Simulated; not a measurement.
**InH2OF (SMILES [OH][InH][F]): wB97X/def2-SVP (core potential)**

Aim: the electronic atomisation energy of InH2OF at wB97X/def2-SVP (core potential), from 5 runs. 

The results are computed with an electronic-structure code.

37 further runs of the same task are left out: 1 that didn't finish, 36 set aside as unsound or not needed.

## (1) The structure to begin with

InH2OF has 5 atoms, charge 0, and is taken as a singlet. As SMILES, `[OH][InH][F]`. The coordinates come from a PBE0-D4/def2-TZVP relaxation. This is a higher conformer, about 10 kJ/mol above the lowest found by a separate search.

Bond lengths: O1–In2 1.966 Å, In2–F3 1.944 Å, O1–H4 0.960 Å, In2–H5 1.691 Å. Angles: O1–In2–F3 106.4°, O1–In2–H5 133.9°, F3–In2–H5 119.7°, In2–O1–H4 113.6°.

## (2) A single-point energy at wB97X/def2-SVP (core potential)

input.yaml reads:

```yaml
crystal:
  periodic: [false, false, false]
  atoms:
    - symbol: O
      position_ang: [-1.279500, -0.345900, -0.577400]
    - symbol: In
      position_ang: [0.480100, 0.042500, 0.210000]
    - symbol: F
      position_ang: [1.185900, -1.654700, 0.841500]
    - symbol: H
      position_ang: [-1.725200, 0.429800, -0.925700]
    - symbol: H
      position_ang: [1.388500, 1.454700, 0.410200]
basis:
  gaussian:
    orbitals: def2-SVP
hamiltonian:
  xc: {name: wB97X}
accuracy: high
output:
  orbitals: {seedname: orbitals}
```

On the command line:

```sh
$ dft run input.yaml --threads 1 --pin off --max-ram 3480MiB --events-out events.jsonl --progress --plain --runs-dir runs
```

The log of the run:

```text
Warning: RAYON_NUM_THREADS=1 ignored (pool sized by the plan → 1); use --threads N
Functional definition: wB97X
  name "wB97X"
  parameter omega = 0.3/bohr
  parameter cx = 0.157706
  parameter cx1 = 0.726479
  parameter cx2 = 1.04760
  parameter cx3 = -5.70635
  parameter cx4 = 13.2794
  parameter css1 = -4.33879
  parameter css2 = 18.2308
  parameter css3 = -31.7430
  parameter css4 = 17.2901
  parameter cos1 = 2.37031
  parameter cos2 = -11.3995
  parameter cos3 = 6.58405
  parameter cos4 = -3.78132
  exchange = spin_sum(e_x_unif_sr(omega)*poly(b97_u_x, 1 - cx, cx1, cx2, cx3, cx4)) + cx*exact_x_sr(omega)
      + exact_x_lr(omega)
  correlation = spin_sum(e_c_pw_same_spin*poly(b97_u_same, 1, css1, css2, css3, css4))
      + integral(e_c_pw_opposite_spin*poly(b97_u_opposite, 1, cos1, cos2, cos3, cos4))
1445 factors; integrals over basis functions are off by at most 3.0e-9 eV
298 factors; integrals over basis functions are off by at most 1.3e-9 eV
mean field evaluation 1: about -9959.5816 eV, gradient 6.2e1 eV
mean field evaluation 2: about -9952.9768 eV, gradient 9.0e1 eV
mean field evaluation 4: about -9966.8191 eV, gradient 3.1e0 eV
mean field evaluation 8: about -9966.8739 eV, gradient 1.2e-1 eV
mean field evaluation 16: about -9966.8740 eV, gradient 2.6e-5 eV
mean field -9966.87398528 eV, -366.2758631692 hartree, gradient 5.3e-8 eV, S^2 0.000000; 0 other end points of the search recorded, 0 dependent functions left out
reference -9966.87398146 eV, -366.2758630289 hartree; 20, 20 occupied and 44, 44 virtual orbitals, 1445 factors
Total energy: -9966.87398146 eV, -366.2758630289 hartree
```

Wall time 21 s (1 thread of Intel Xeon Platinum 8259CL at 2.50GHz (Skylake/Cascade Lake), shared host); peak memory 0.37 GiB.

## (3) The F atom at the same level

run.yaml reads:

```yaml
basis:
  gaussian:
    orbitals: def2-SVP
crystal:
  periodic: [false, false, false]
  atoms:
    - symbol: F
      position_ang: [0.000000, 0.000000, 0.000000]
magnetization:
  spin_polarized: true
  initial_magnetization: 1
hamiltonian:
  xc: {name: wB97X}
accuracy: high
```

Run the same way, it converges to -99.61884 Eh (log not shown).

## (4) The H atom, same level

in.yaml reads:

```yaml
crystal:
  periodic: [false, false, false]
  atoms:
    - {symbol: H, position_ang: [0.000000, 0.000000, 0.000000]}
basis:
  gaussian: {orbitals: def2-SVP}
magnetization: {spin_polarized: true, initial_magnetization: 1}
hamiltonian: {xc: {name: wB97X}}
accuracy: high
```

Run the same way, it converges to -0.50060 Eh (log not shown).

## (5) The In atom

molecule.yaml reads:

```yaml
crystal:
  periodic: [false, false, false]
  atoms:
    - symbol: In
      position_ang: [0.000000, 0.000000, 0.000000]
basis:
  gaussian:
    orbitals: def2-SVP
magnetization:
  spin_polarized: true
  initial_magnetization: 1
hamiltonian:
  xc: {name: wB97X}
accuracy: high
```

Run the same way, it converges to -190.13946 Eh (log not shown).

## (6) The O atom, same level

molecule.yaml reads:

```yaml
crystal:
  periodic: [false, false, false]
  atoms:
    - {symbol: O, position_ang: [0.000000, 0.000000, 0.000000]}
basis:
  gaussian:
    orbitals: def2-SVP
magnetization:
  spin_polarized: true
  initial_magnetization: 2
hamiltonian:
  xc: {name: wB97X}
accuracy: high
```

Run the same way, it converges to -74.98253 Eh (log not shown).

## (7) Outcome

At wB97X/def2-SVP (core potential):

```
                     quantity          value
       molecule: total energy  -366.27586 Eh
        molecule: HOMO energy      -11.11 eV
        molecule: LUMO energy        0.66 eV
      molecule: HOMO–LUMO gap       11.77 eV
         F atom: total energy   -99.61884 Eh
                 F atom: ⟨S²⟩          0.751
         H atom: total energy    -0.50060 Eh
                 H atom: ⟨S²⟩          0.750
        In atom: total energy  -190.13946 Eh
                In atom: ⟨S²⟩          0.752
         O atom: total energy   -74.98253 Eh
                 O atom: ⟨S²⟩          2.003
electronic atomisation energy      14.526 eV
```

In words: Taking the molecule apart into free atoms costs 14.53 eV (335 kcal/mol), before zero-point energy and without spin-orbit coupling.
